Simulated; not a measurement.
**BeTl3: candidate structures**

Aim: relax 2 candidate structures of BeTl3 by the same steps and rank them by energy.

Method: DFT PBE, scalar-relativistic, plane waves, PAW.

**1. The system as given**

Symmetry: Pm-3m, No. 221, cubic system. The conventional cell has a = 4.526 Å, b = 4.526 Å, c = 4.526 Å, α = 90.00°, β = 90.00°, γ = 90.00°. Around Be (site symmetry m-3m) lie 12 Tl at 3.20 Å. Tl (site symmetry 4/mmm) has 4 Be at 3.20 Å and 8 Tl at 3.20 Å as nearest neighbours.

Coordinates:

```cif
data_structure
_symmetry_space_group_name_H-M 'P 1'
_symmetry_Int_Tables_number 1
_cell_length_a 4.5258
_cell_length_b 4.5258
_cell_length_c 4.5258
_cell_angle_alpha 90.000
_cell_angle_beta 90.000
_cell_angle_gamma 90.000
_cell_volume 92.70
loop_
_atom_site_label
_atom_site_type_symbol
_atom_site_fract_x
_atom_site_fract_y
_atom_site_fract_z
_atom_site_occupancy
Be1 Be 0.00000 0.00000 0.00000 1
Tl1 Tl 0.00000 0.50000 0.50000 1
Tl2 Tl 0.50000 0.00000 0.50000 1
Tl3 Tl 0.50000 0.50000 0.00000 1
```

This is candidate A: Cu3Au (L1_2) type (Pm-3m, No. 221).

**2. Quick check of gap, pressure and forces (candidate A)**

Contents of input.yaml:

```yaml
crystal:
  lattice:
    - [4.5258123046, 0.0, 0.0]
    - [0.0, 4.5258123046, 0.0]
    - [0.0, 0.0, 4.5258123046]
  atoms:
    - { symbol: Be, position: [0.0, 0.0, 0.0] }
    - { symbol: Tl, position: [0.0, 0.5, 0.5] }
    - { symbol: Tl, position: [0.5, 0.0, 0.5] }
    - { symbol: Tl, position: [0.5, 0.5, 0.0] }
basis:
  ecutwfc: 420
kpoints:
  mp_grid: { grid: [4, 4, 4] }
hamiltonian:
  xc: pbe
scf:
  occupations: { method: gaussian, width: 0.1 }
  lower_state_search: "off"
output:
  forces: true
  stress: true
  eigenvalues: true
```

Command:

```console
$ dft run input.yaml --threads 1 --pin off --max-ram 2560MiB --backend cpu --events-out ev --progress --plain --runs-dir out
```

Standard output (excerpt; [...] marks lines left out):

```text
[...]
SCF converged after 7 iterations
Free energy (F): -34422.880184 eV
[...]
E sigma→0 (E₀):  -34422.876999 eV
Entropy (-TS):   -0.006370 eV (-1.593 meV/atom)
Fermi energy:    10.774870 eV
[...]
--- Forces (eV/Å), atoms counted from 1 ---
  atom   1  Be    -0.00000000     0.00000000    -0.00000000
  atom   2  Tl     0.00000000     0.00000000     0.00000000
  atom   3  Tl     0.00000000    -0.00000000     0.00000000
  atom   4  Tl     0.00000000    -0.00000000    -0.00000000
[...]
--- Stress (GPa, compression-positive) ---
        5.744263       0.000000       0.000000
       -0.000000       5.744263       0.000000
        0.000000       0.000000       5.744263
  P = ⅓ Tr σ = 5.7443 GPa (57.443 kbar)
--- Band table (eV; the first three rows and the last of 10) ---
  k-point 0: bands = ["-1.9004", "-1.7284", "-1.7284", "-1.7284", "-1.3583", "-1.3583", "-0.8748", "-0.8748", "-0.8748", "-0.7455", "-0.7455", "-0.4476", "-0.3928", "-0.3928", "-0.3928", "0.0523", "7.6779", "7.6779", "8.5760", "8.5760", "8.5760", "10.6550", "14.4668", "14.4668", "14.4668"]
[...]
```

Wall time 1.2 s (1 thread of Arm Neoverse V2, shared host); peak memory 0.31 GiB.

The probe gives pressure 5.7 GPa, largest force 0.00 eV/Å, gap on this mesh none (metal). Stress or forces are large, so a loose relaxation on a coarse mesh comes first.

**3. Rough relaxation on the coarse mesh (candidate A)**

Edit input.yaml of step 2 so:

```diff
@@ -23 +23,6 @@
   eigenvalues: true
+relax:
+  adjacent_minimum: "off"
+  f_tol: 0.04
+  max_steps: 70
+  cell: { stress_tol: 0.4 }
```

Command:

```console
$ dft run input.yaml --threads 1 --pin off --max-ram 2560MiB --backend cpu --events-out ev --progress --plain --runs-dir out
```

Standard output:

```text
Warning: RAYON_NUM_THREADS=1 ignored (pool sized by the plan → 1); use --threads N
Engine: dft, aarch64-unknown-linux-gnu
Pseudopotentials: kind: paw
Pseudopotential: Be, paw, valence charge 2, recommended cutoff 420 eV (normal), Be.paw
Pseudopotential: Tl, paw, valence charge 13, recommended cutoff 420 eV (normal), Tl.paw
Functional definition: PBE
  parameter kappa = 0.804
  parameter beta = 0.06672455060314922
  exchange = pbe_x(kappa = kappa, mu = beta*pi^2/3)
  correlation = pbe_c(beta = beta)
Crystal: 4 atoms, lattice volume = 92.702 Å³
Basis set: ecut = 420 eV, 1839 PW (Γ), exchange–correlation on 64×64×64 points (8 copies of the dense FFT grid, shifted against one another)
Bands: 25, of which v1, the nominal top of the filled ones, is band 21 counted from 1 (20 counted from 0)
Symmetry: 48 space group operations
Space group: Pm-3m (ITA 221), of the structure as read, at distance tolerance 4.5e-5 Å
k-points: 10 of 64
Non-local potential: Be, projectors of the file, l = 0: 2, l = 1: 2, l = 2: 1
Non-local potential: Tl, projectors of the file, l = 0: 2, l = 1: 2, l = 2: 2, l = 3: 1
PAW form: soft (Blöchl's): semilocal exchange-correlation on the pseudo side does not see the compensation charge
PAW one-centre angular grid: Be, 110 points (default); XC on 64 Gauss nodes
PAW one-centre angular grid: Tl, 590 points (default); XC on 64 Gauss nodes
Initial density: superposition of atomic densities (neutral atoms: chi_scale 0, normalization atom), corrected by the library's trained network
Initial wavefunctions: pseudopotential atomic-orbital guess
Functional: x = pbe(κ = 0.804, μ = 0.2195149727645171), c = pbe(β = 0.06672455060314922)
SCF iter   1: F=—  HF=-34422.890460 eV  |F-HF|=—  |Δ(HF+E_count)|=         —  Δρ=2.72e-3  dr2=2.50e-2  ethr=1.77e-3  ⟨swp⟩=6.3  Hψ=1190  notcnv=0
preconditioner: auto → Resta (q_TF=auto, 2.381 Å⁻¹)  ε∞=5.1  [insulator: Δε(μ)=0.278 eV  Ē_g=12.196 eV  σ=0.100 eV  W_gap=0.89  n_scr=18 (ndim 8)  ℏωp=24.7 eV  f_vac=0.000  D(μ)=0.84/eV (n_scr^D=0)  ε∞_Penn≈5.1]
SCF iter   2: F=—  HF=-34422.883236 eV  |F-HF|=—  |Δ(HF+E_count)|=   7.22e-3  Δρ=1.63e-3  dr2=9.99e-3  ethr=6.09e-5  ⟨swp⟩=1.0  Hψ=330  notcnv=0
SCF iter   3: F=—  HF=-34422.880539 eV  |F-HF|=—  |Δ(HF+E_count)|=   2.70e-3  Δρ=6.39e-4  dr2=1.26e-3  ethr=2.44e-5  ⟨swp⟩=2.1  Hψ=323  notcnv=0
SCF iter   4: F=—  HF=-34422.880225 eV  |F-HF|=—  |Δ(HF+E_count)|=   3.14e-4  Δρ=2.07e-4  dr2=8.86e-5  ethr=3.07e-6  ⟨swp⟩=2.1  Hψ=288  notcnv=0
SCF iter   5: F=—  HF=-34422.880185 eV  |F-HF|=—  |Δ(HF+E_count)|=   3.99e-5  Δρ=4.22e-5  dr2=5.88e-6  ethr=2.16e-7  ⟨swp⟩=2.0  Hψ=283  notcnv=0
SCF iter   6: F=—  HF=-34422.880184 eV  |F-HF|=—  |Δ(HF+E_count)|=   1.03e-6  Δρ=9.98e-6  dr2=2.66e-7  ethr=1.43e-8  ⟨swp⟩=2.2  Hψ=322  notcnv=0
SCF iter   7: F=-34422.880184 eV  HF=-34422.880184 eV  |F-HF|=5.38e-9  |Δ(HF+E_count)|=   1.59e-8  Δρ=1.64e-6  dr2=7.32e-9  ethr=2.44e-10  ⟨swp⟩=5.8  Hψ=1101  notcnv=0
SCF 1 converged in 7 iterations: F = -34422.880184 eV  dr2 = 7.32e-9
relax step   1: F+E_penalty+E_count = -34422.88018407 eV  Δ(F+E_penalty+E_count) = +0.000e0 eV  max|allowed force component| = 6.228e-29 eV/Å  Δτ_max = 0.0000 Å  P = +5.744 GPa  Ω = 92.702 Å³  (7 SCF iters, dr2 threshold 1.00e-7 eV, accepted)
Crystal: 4 atoms, lattice volume = 106.589 Å³
Basis set: ecut = 420 eV, 2103 PW (Γ), exchange–correlation on 64×64×64 points (8 copies of the dense FFT grid, shifted against one another)
Initial density: handed on by an earlier stage of this run
Initial wavefunctions: those handed on with the density
iter 1 solved again at ethr=9.60e-5 eV; its pass at ethr=3.10e-3 eV (dr2=3.93e-2 eV) is discarded
SCF iter   1: F=—  HF=-34423.078253 eV  |F-HF|=—  |Δ(HF+E_count)|=         —  Δρ=3.70e-3  dr2=4.04e-2  ethr=9.60e-5  ⟨swp⟩=1.0  Hψ=1332  notcnv=0
preconditioner: auto → Resta (q_TF=auto, 2.327 Å⁻¹)  ε∞=4.8  [insulator: Δε(μ)=0.099 eV  Ē_g=11.883 eV  σ=0.100 eV  W_gap=0.51  n_scr=26 (ndim 8)  ℏωp=23.0 eV  f_vac=0.000  D(μ)=2.02/eV (n_scr^D=6)  ε∞_Penn≈4.8]
SCF iter   2: F=—  HF=-34423.067540 eV  |F-HF|=—  |Δ(HF+E_count)|=   1.07e-2  Δρ=1.71e-3  dr2=5.72e-3  ethr=9.60e-5  ⟨swp⟩=2.3  Hψ=361  notcnv=0
SCF iter   3: F=—  HF=-34423.066199 eV  |F-HF|=—  |Δ(HF+E_count)|=   1.34e-3  Δρ=5.36e-4  dr2=2.19e-4  ethr=1.40e-5  ⟨swp⟩=3.0  Hψ=461  notcnv=0
SCF iter   4: F=—  HF=-34423.066377 eV  |F-HF|=—  |Δ(HF+E_count)|=   1.78e-4  Δρ=6.69e-5  dr2=5.49e-6  ethr=5.34e-7  ⟨swp⟩=2.7  Hψ=452  notcnv=0
SCF iter   5: F=-34423.066379 eV  HF=-34423.066379 eV  |F-HF|=3.21e-8  |Δ(HF+E_count)|=   1.59e-6  Δρ=8.71e-6  dr2=6.65e-8  ethr=9.76e-10  ⟨swp⟩=6.2  Hψ=1170  notcnv=0
SCF 2 converged in 5 iterations: F = -34423.066379 eV  dr2 = 6.65e-8
relax step   2: F+E_penalty+E_count = -34423.06637886 eV  Δ(F+E_penalty+E_count) = -1.862e-1 eV  max|allowed force component| = 1.083e-29 eV/Å  Δτ_max = 0.0000 Å  P = -0.517 GPa  Ω = 106.589 Å³  energy of the carried Pulay correction = -3.753e-3 eV  (5 SCF iters, dr2 threshold 4.00e-7 eV, accepted)
Crystal: 4 atoms, lattice volume = 105.289 Å³
iter 1 solved again at ethr=5.03e-7 eV; its pass at ethr=3.10e-3 eV (dr2=2.06e-4 eV) is discarded
SCF iter   1: F=—  HF=-34423.069254 eV  |F-HF|=—  |Δ(HF+E_count)|=         —  Δρ=2.86e-4  dr2=2.21e-4  ethr=5.03e-7  ⟨swp⟩=2.0  Hψ=1263  notcnv=0
preconditioner: auto → Resta (q_TF=auto, 2.331 Å⁻¹)  ε∞=4.9  [insulator: Δε(μ)=0.172 eV  Ē_g=11.794 eV  σ=0.100 eV  W_gap=0.76  n_scr=26 (ndim 8)  ℏωp=23.2 eV  f_vac=0.000  D(μ)=1.26/eV (n_scr^D=6)  ε∞_Penn≈4.9]
SCF iter   2: F=—  HF=-34423.069323 eV  |F-HF|=—  |Δ(HF+E_count)|=   6.85e-5  Δρ=1.34e-4  dr2=3.33e-5  ethr=5.03e-7  ⟨swp⟩=2.8  Hψ=438  notcnv=0
SCF iter   3: F=—  HF=-34423.069314 eV  |F-HF|=—  |Δ(HF+E_count)|=   8.12e-6  Δρ=4.01e-5  dr2=1.15e-6  ethr=8.12e-8  ⟨swp⟩=3.0  Hψ=459  notcnv=0
SCF iter   4: F=-34423.069314 eV  HF=-34423.069314 eV  |F-HF|=6.10e-9  |Δ(HF+E_count)|=   6.91e-8  Δρ=5.75e-6  dr2=3.17e-8  ethr=9.76e-10  ⟨swp⟩=5.1  Hψ=940  notcnv=0
SCF 3 converged in 4 iterations: F = -34423.069314 eV  dr2 = 3.17e-8
relax step   3: F+E_penalty+E_count = -34423.06931446 eV  Δ(F+E_penalty+E_count) = -2.936e-3 eV  max|allowed force component| = 1.400e-29 eV/Å  Δτ_max = 0.0000 Å  P = -0.124 GPa  Ω = 105.289 Å³  energy of the carried Pulay correction = -3.436e-3 eV  (4 SCF iters, dr2 threshold 4.00e-7 eV, accepted)
Initial wavefunctions: pseudopotential atomic-orbital guess (no wavefunctions were taken with the density)
iter 1 solved again at ethr=9.70e-7 eV; its pass at ethr=3.10e-3 eV (dr2=3.98e-4 eV) is discarded
SCF iter   1: F=—  HF=-34423.072181 eV  |F-HF|=—  |Δ(HF+E_count)|=         —  Δρ=1.87e-4  dr2=7.19e-6  ethr=9.70e-7  ⟨swp⟩=2.1  Hψ=1698  notcnv=0
preconditioner: auto → Resta (q_TF=auto, 2.331 Å⁻¹)  ε∞=4.9  [insulator: Δε(μ)=0.168 eV  Ē_g=11.803 eV  σ=0.100 eV  W_gap=0.75  n_scr=26 (ndim 8)  ℏωp=23.2 eV  f_vac=0.000  D(μ)=1.30/eV (n_scr^D=6)  ε∞_Penn≈4.9]
SCF iter   2: F=—  HF=-34423.072334 eV  |F-HF|=—  |Δ(HF+E_count)|=   1.53e-4  Δρ=9.24e-5  dr2=1.27e-6  ethr=1.75e-8  ⟨swp⟩=2.0  Hψ=454  notcnv=0
SCF iter   3: F=—  HF=-34423.072345 eV  |F-HF|=—  |Δ(HF+E_count)|=   1.09e-5  Δρ=2.10e-5  dr2=8.42e-8  ethr=3.10e-9  ⟨swp⟩=2.0  Hψ=456  notcnv=0
SCF iter   4: F=-34423.072346 eV  HF=-34423.072346 eV  |F-HF|=6.55e-11  |Δ(HF+E_count)|=   3.62e-7  Δρ=9.35e-7  dr2=6.27e-10  ethr=6.24e-12  ⟨swp⟩=3.1  Hψ=1045  notcnv=0
SCF 4 converged in 4 iterations: F = -34423.072346 eV  dr2 = 6.27e-10
relax step   4: F+E_penalty+E_count = -34423.07234551 eV  Δ(F+E_penalty+E_count) = -3.031e-3 eV  max|allowed force component| = 3.045e-29 eV/Å  Δτ_max = 0.0000 Å  P = -0.139 GPa  Ω = 105.289 Å³  stress off target by 1.39e-1 GPa  SCF on the basis re-selected at this cell (its energy is not comparable with the rows above)  (4 SCF iters)
basis re-selected at this cell: Δ(F+E_penalty+E_count) = -3.031e-3 eV, ΔP = -0.016 GPa vs the last step (what re-selecting the basis moved, of the pressure what is left beyond the Pulay correction that the steps carried, after the strain that the cell walked since its last selection, with what the two solves' SCF thresholds leave and, on support functions, any second-order correction that the steps lacked; it is no measure of the basis error at this ecutwfc). This SCF's stress stands 1.39e-1 GPa from its target on what of the cell is left free (relax.cell.stress_tol is 4.00e-1 GPa) and its largest allowed force component is 3.05e-29 eV/Å (relax.f_tol is 4.00e-2 eV/Å): within both
SCF converged after 4 iterations
Free energy (F): -34423.072346 eV
Harris-Foulkes:  -34423.072346 eV  (|F-HF|=6.55e-11)
Internal energy: -34423.065853 eV  (E = F + TS)
E sigma→0 (E₀):  -34423.069099 eV
Entropy (-TS):   -0.006492 eV (-1.623 meV/atom)
Fermi energy:    8.972566 eV
--- Per-component energies (eV) ---
  E_band       = -25.989757
  E_kinetic    = 1014.095037
  E_local      = -3032.595956  (includes V_loc(G=0)·N_el)
  E_nonlocal   = 956.631952
  E_hartree    = 1149.473464
  E_xc         = -708.613569
  E_vxc        = -442.972711  (∫ρ·V_xc dr)
  E_paw        = -30552.221942  (= ΣΔE_a)
  E_vpaw       = -820.093914  (= ΣTr[D̂ρ^β])
  E_aug_tail   = 0.000100  (compensation charges beyond the density's cutoff)
  E_ewald      = -3249.834940
  E_smearing   = -0.006492  (= −TS)
  E_closure    = -0.000000  (closes the sum)
  Σ components = -34423.072346   (vs F -34423.072346, Δ=0.00e0)
--- Forces (eV/Å), atoms counted from 1 ---
  atom   1  Be     0.00000000    -0.00000000    -0.00000000
  atom   2  Tl    -0.00000000     0.00000000     0.00000000
  atom   3  Tl     0.00000000    -0.00000000    -0.00000000
  atom   4  Tl    -0.00000000    -0.00000000     0.00000000
  max |Σ_I F_I| component: 2.34e-29 eV/Å
--- Stress (GPa, compression-positive) ---
       -0.139421      -0.000000      -0.000000
       -0.000000      -0.139421       0.000000
        0.000000       0.000000      -0.139421
  P = ⅓ Tr σ = -0.1394 GPa (-1.394 kbar)
--- Band table (eV; the first three rows and the last of 10) ---
  k-point 0: bands = ["-3.2156", "-3.1268", "-3.1268", "-3.1268", "-2.8292", "-2.8292", "-2.4943", "-2.4943", "-2.4943", "-2.4137", "-2.4137", "-2.1840", "-2.1497", "-2.1497", "-2.1497", "-0.8402", "5.5514", "5.5514", "7.2283", "7.2283", "7.2283", "8.6144", "12.5692", "12.5692", "12.5692"]
  k-point 1: bands = ["-3.1088", "-3.1069", "-3.0111", "-3.0111", "-2.8092", "-2.7396", "-2.5155", "-2.5092", "-2.5092", "-2.4972", "-2.4123", "-2.3089", "-2.3089", "-2.2550", "-2.1496", "-0.4140", "3.3615", "5.6599", "7.8147", "7.8147", "7.8829", "10.8458", "11.5465", "11.5465", "11.7754"]
  k-point 2: bands = ["-3.0856", "-2.9569", "-2.7795", "-2.7475", "-2.7475", "-2.6670", "-2.6670", "-2.6398", "-2.6004", "-2.5382", "-2.4718", "-2.4718", "-2.4234", "-2.3629", "-2.1495", "0.5437", "1.5285", "5.7859", "8.0687", "9.2248", "9.2248", "9.5995", "9.5995", "11.0456", "11.1107"]
  k-point 9: bands = ["-3.0265", "-3.0265", "-3.0265", "-2.9013", "-2.8117", "-2.8117", "-2.8117", "-2.5217", "-2.5217", "-2.5217", "-2.4048", "-2.4048", "-2.1982", "-2.1982", "-2.1982", "3.5694", "3.5694", "3.5694", "5.6009", "6.2746", "6.2746", "6.2746", "7.4133", "15.4624", "15.4624"]
--- Relaxed structure (3 steps of the walk, 3 accepted, 1 SCFs on fresh bases) ---
  F+E_penalty+E_count = -34423.07234551 eV   max|allowed force component| = 3.045e-29 eV/Å   (the final SCF, on the basis selected at the relaxed cell)
  cell:  # Å, volume = 105.2888 Å³
    - [4.722014728830463, 7.583349156024741e-34, -2.5679065925163143e-34]
    - [6.299395859766583e-34, 4.722014728830463, 2.5679065925163143e-34]
    - [-2.5679065925163143e-34, 2.5679065925163143e-34, 4.722014728830463]
  atoms:
    - { symbol: Be, position: [-4.7873642157782903e-35, 3.3245584831115983e-37, 1.6179517951463553e-35] }
    - { symbol: Tl, position: [-1.5957880719248773e-35, 0.5, 0.5] }
    - { symbol: Tl, position: [0.5, 5.651749421425591e-36, 0.5] }
    - { symbol: Tl, position: [0.5, 0.5, -5.0976563408699574e-36] }
```

It took 4.7 s on 1 thread of Arm Neoverse V2, shared host; peak memory 0.33 GiB.

The steps of the relaxation:

| step | energy from step 1 (eV/cell) | largest force component (eV/Å) | pressure (GPa) | volume (Å³) |
| --- | --- | --- | --- | --- |
| 1 | 0.0000 | 0.0000 | 5.74 | 92.70 |
| 2 | -0.1862 | 0.0000 | -0.52 | 106.59 |
| 3 | -0.1891 | 0.0000 | -0.12 | 105.29 |
| 4 | -0.1922 | 0.0000 | -0.14 | 105.29 |

Step 1 is the start. Step 4 repeats the geometry before it on a plane-wave basis chosen anew for that cell, so its energy need not be comparable with the rows above.

|  | before | after | change |
| --- | --- | --- | --- |
| a (Å) | 4.526 | 4.722 | +4.3 % |
| b (Å) | 4.526 | 4.722 | +4.3 % |
| c (Å) | 4.526 | 4.722 | +4.3 % |
| volume (Å³/atom) | 23.18 | 26.32 | +13.6 % |
| shortest distance (Å) | 3.200 | 3.339 | +4.3 % |
| space group (0.01 Å) | Pm-3m | Pm-3m | same |

The run keeps the 48 symmetry operations of the start, so it could not have lowered the symmetry.

**4. Full relaxation (candidate A)**

Contents of input.yaml:

```yaml
crystal:
  lattice:
    - [4.7220147288, 0.0, 0.0]
    - [0.0, 4.7220147288, 0.0]
    - [0.0, 0.0, 4.7220147288]
  atoms:
    - { symbol: Be, position: [0.0, 0.0, 0.0] }
    - { symbol: Tl, position: [0.0, 0.5, 0.5] }
    - { symbol: Tl, position: [0.5, 0.0, 0.5] }
    - { symbol: Tl, position: [0.5, 0.5, 0.0] }
basis:
  ecutwfc: 420
kpoints:
  mp_grid: { grid: [10, 10, 10] }
hamiltonian:
  xc: pbe
scf:
  occupations: { method: gaussian, width: 0.1 }
output:
  forces: true
  stress: true
  eigenvalues: true
relax:
  adjacent_minimum: "off"
  f_tol: 0.01
  max_steps: 80
  cell: { stress_tol: 0.05 }
```

Command:

```console
$ dft run input.yaml --threads 1 --pin off --max-ram 2560MiB --backend cpu --events-out ev --progress --plain --runs-dir out
```

Standard output (excerpt; [...] marks lines left out):

```text
Warning: RAYON_NUM_THREADS=1 ignored (pool sized by the plan → 1); use --threads N
[...]
[... 4 set-up lines as earlier in the session ...]
[...]
Crystal: 4 atoms, lattice volume = 105.289 Å³
Basis set: ecut = 420 eV, 2103 PW (Γ), exchange–correlation on 64×64×64 points (8 copies of the dense FFT grid, shifted against one another)
Bands: 25, of which v1, the nominal top of the filled ones, is band 21 counted from 1 (20 counted from 0)
[... 1 set-up line as earlier in the session ...]
Space group: Pm-3m (ITA 221), of the structure as read, at distance tolerance 4.7e-5 Å
k-points: 56 of 1000
[...]
SCF iter   1: F=—  HF=-34422.956404 eV  |F-HF|=—  |Δ(HF+E_count)|=         —  Δρ=1.36e-3  dr2=4.47e-3  ethr=1.77e-3  ⟨swp⟩=6.0  Hψ=6421  notcnv=0
[...]
--- Stress (GPa, compression-positive) ---
        0.006808      -0.000000       0.000000
       -0.000000       0.006808       0.000000
        0.000000       0.000000       0.006808
  P = ⅓ Tr σ = 0.0068 GPa (0.068 kbar)
--- Band table (eV; the first three rows and the last of 56) ---
[... band rows left out ...]
[...]
--- Relaxed structure (2 steps of the walk, 2 accepted, 1 SCFs on fresh bases) ---
  F+E_penalty+E_count = -34422.95397199 eV   max|allowed force component| = 7.470e-30 eV/Å   (the final SCF, on the basis selected at the relaxed cell)
  cell:  # Å, volume = 104.3875 Å³
    - [4.708503021947704, 8.024708101613482e-35, -6.419766481290786e-35]
    - [-4.814824860968089e-35, 4.708503021947704, 0.0]
    - [-6.419766481290786e-35, 0.0, 4.708503021947704]
  atoms:
    - { symbol: Be, position: [5.4169159867049544e-36, 2.3101553472712305e-36, -5.310701947749958e-38] }
    - { symbol: Tl, position: [3.1864211686499787e-37, 0.5, 0.5] }
    - { symbol: Tl, position: [0.5, -2.3898158764874673e-37, 0.5] }
    - { symbol: Tl, position: [0.5, 0.5, 1.0090333700724912e-36] }
```

Wall time 18 s (1 thread of Arm Neoverse V2, shared host); peak memory 0.41 GiB.

The steps of the relaxation:

| step | energy from step 1 (eV/cell) | largest force component (eV/Å) | pressure (GPa) | volume (Å³) |
| --- | --- | --- | --- | --- |
| 1 | 0.0000 | 0.0000 | -0.26 | 105.29 |
| 2 | -0.0009 | 0.0000 | 0.01 | 104.39 |
| 3 | -0.0007 | 0.0000 | 0.01 | 104.39 |

Step 1 is the start. Step 3 repeats the geometry before it on a plane-wave basis chosen anew for that cell, so its energy need not be comparable with the rows above.

|  | before | after | change |
| --- | --- | --- | --- |
| a (Å) | 4.722 | 4.709 | -0.3 % |
| b (Å) | 4.722 | 4.709 | -0.3 % |
| c (Å) | 4.722 | 4.709 | -0.3 % |
| volume (Å³/atom) | 26.32 | 26.10 | -0.9 % |
| shortest distance (Å) | 3.339 | 3.329 | -0.3 % |
| space group (0.01 Å) | Pm-3m | Pm-3m | same |

Forces and stress were held to the start's 48 operations: a distortion of lower symmetry was not tested.

**5. Variant: mp_grid.shift [0.5, 0.5, 0.5], occupations.width 0.05**

Contents of input.yaml:

```yaml
crystal:
  lattice:
    - [4.7085030219, 0.0, 0.0]
    - [0.0, 4.7085030219, 0.0]
    - [0.0, 0.0, 4.7085030219]
  atoms:
    - { symbol: Be, position: [0.0, 0.0, 0.0] }
    - { symbol: Tl, position: [0.0, 0.5, 0.5] }
    - { symbol: Tl, position: [0.5, 0.0, 0.5] }
    - { symbol: Tl, position: [0.5, 0.5, 0.0] }
basis:
  ecutwfc: 420
kpoints:
  mp_grid: { grid: [10, 10, 10], shift: [0.5, 0.5, 0.5] }
hamiltonian:
  xc: pbe
scf:
  occupations: { method: gaussian, width: 0.05 }
output:
  forces: true
  eigenvalues: true
  stress: true
```

Command:

```console
$ dft run input.yaml --threads 1 --pin off --max-ram 2560MiB --backend cpu --events-out ev --progress --plain --runs-dir out
```

Standard output (excerpt; [...] marks lines left out):

```text
Warning: RAYON_NUM_THREADS=1 ignored (pool sized by the plan → 1); use --threads N
[...]
[... 4 set-up lines as earlier in the session ...]
[...]
Crystal: 4 atoms, lattice volume = 104.388 Å³
Basis set: ecut = 420 eV, 2007 PW (Γ), exchange–correlation on 64×64×64 points (8 copies of the dense FFT grid, shifted against one another)
Bands: 25, of which v1, the nominal top of the filled ones, is band 21 counted from 1 (20 counted from 0)
[... 2 set-up lines as earlier in the session ...]
k-points: 35 of 1000
[...]
SCF iter   1: F=—  HF=-34422.952833 eV  |F-HF|=—  |Δ(HF+E_count)|=         —  Δρ=1.86e-3  dr2=1.15e-2  ethr=1.77e-3  ⟨swp⟩=6.6  Hψ=4077  notcnv=0
[...]
SCF iter   6: F=-34422.949507 eV  HF=-34422.949507 eV  |F-HF|=1.94e-9  |Δ(HF+E_count)|=   7.57e-9  Δρ=3.16e-6  dr2=2.17e-8  ethr=2.44e-10  ⟨swp⟩=5.6  Hψ=3307  notcnv=0
[...]
SCF converged after 6 iterations
Free energy (F): -34422.949507 eV
[...]
E sigma→0 (E₀):  -34422.947750 eV
Entropy (-TS):   -0.003513 eV (-0.878 meV/atom)
Fermi energy:    8.893433 eV
[...]
--- Forces (eV/Å), atoms counted from 1 ---
  atom   1  Be    -0.00000000    -0.00000000    -0.00000000
  atom   2  Tl     0.00000000     0.00000000     0.00000000
  atom   3  Tl     0.00000000    -0.00000000     0.00000000
  atom   4  Tl     0.00000000     0.00000000     0.00000000
[...]
--- Stress (GPa, compression-positive) ---
       -0.093280      -0.000000       0.000000
       -0.000000      -0.093280       0.000000
        0.000000      -0.000000      -0.093280
  P = ⅓ Tr σ = -0.0933 GPa (-0.933 kbar)
--- Band table (eV; the first three rows and the last of 35) ---
[... band rows left out ...]
[...]
```

It took 3.2 s on 1 thread of Arm Neoverse V2, shared host; peak memory 0.35 GiB.

| run | ending | energy change | pressure (GPa) | gap (eV) | force (eV/Å) | cycles | time |
| --- | --- | --- | --- | --- | --- | --- | --- |
| step 4 | converged | 0 | 0.0 | 0.00 | 0.00 | - | 18 s |
| variant | converged | -0.3 meV/atom (σ→0) | -0.1 | 0.00 | 0.00 | 6 | 3.2 s |

Changing the k-point mesh and smearing hardly moves the energy: -0.3 meV/atom.

[end of part 1 of 2]
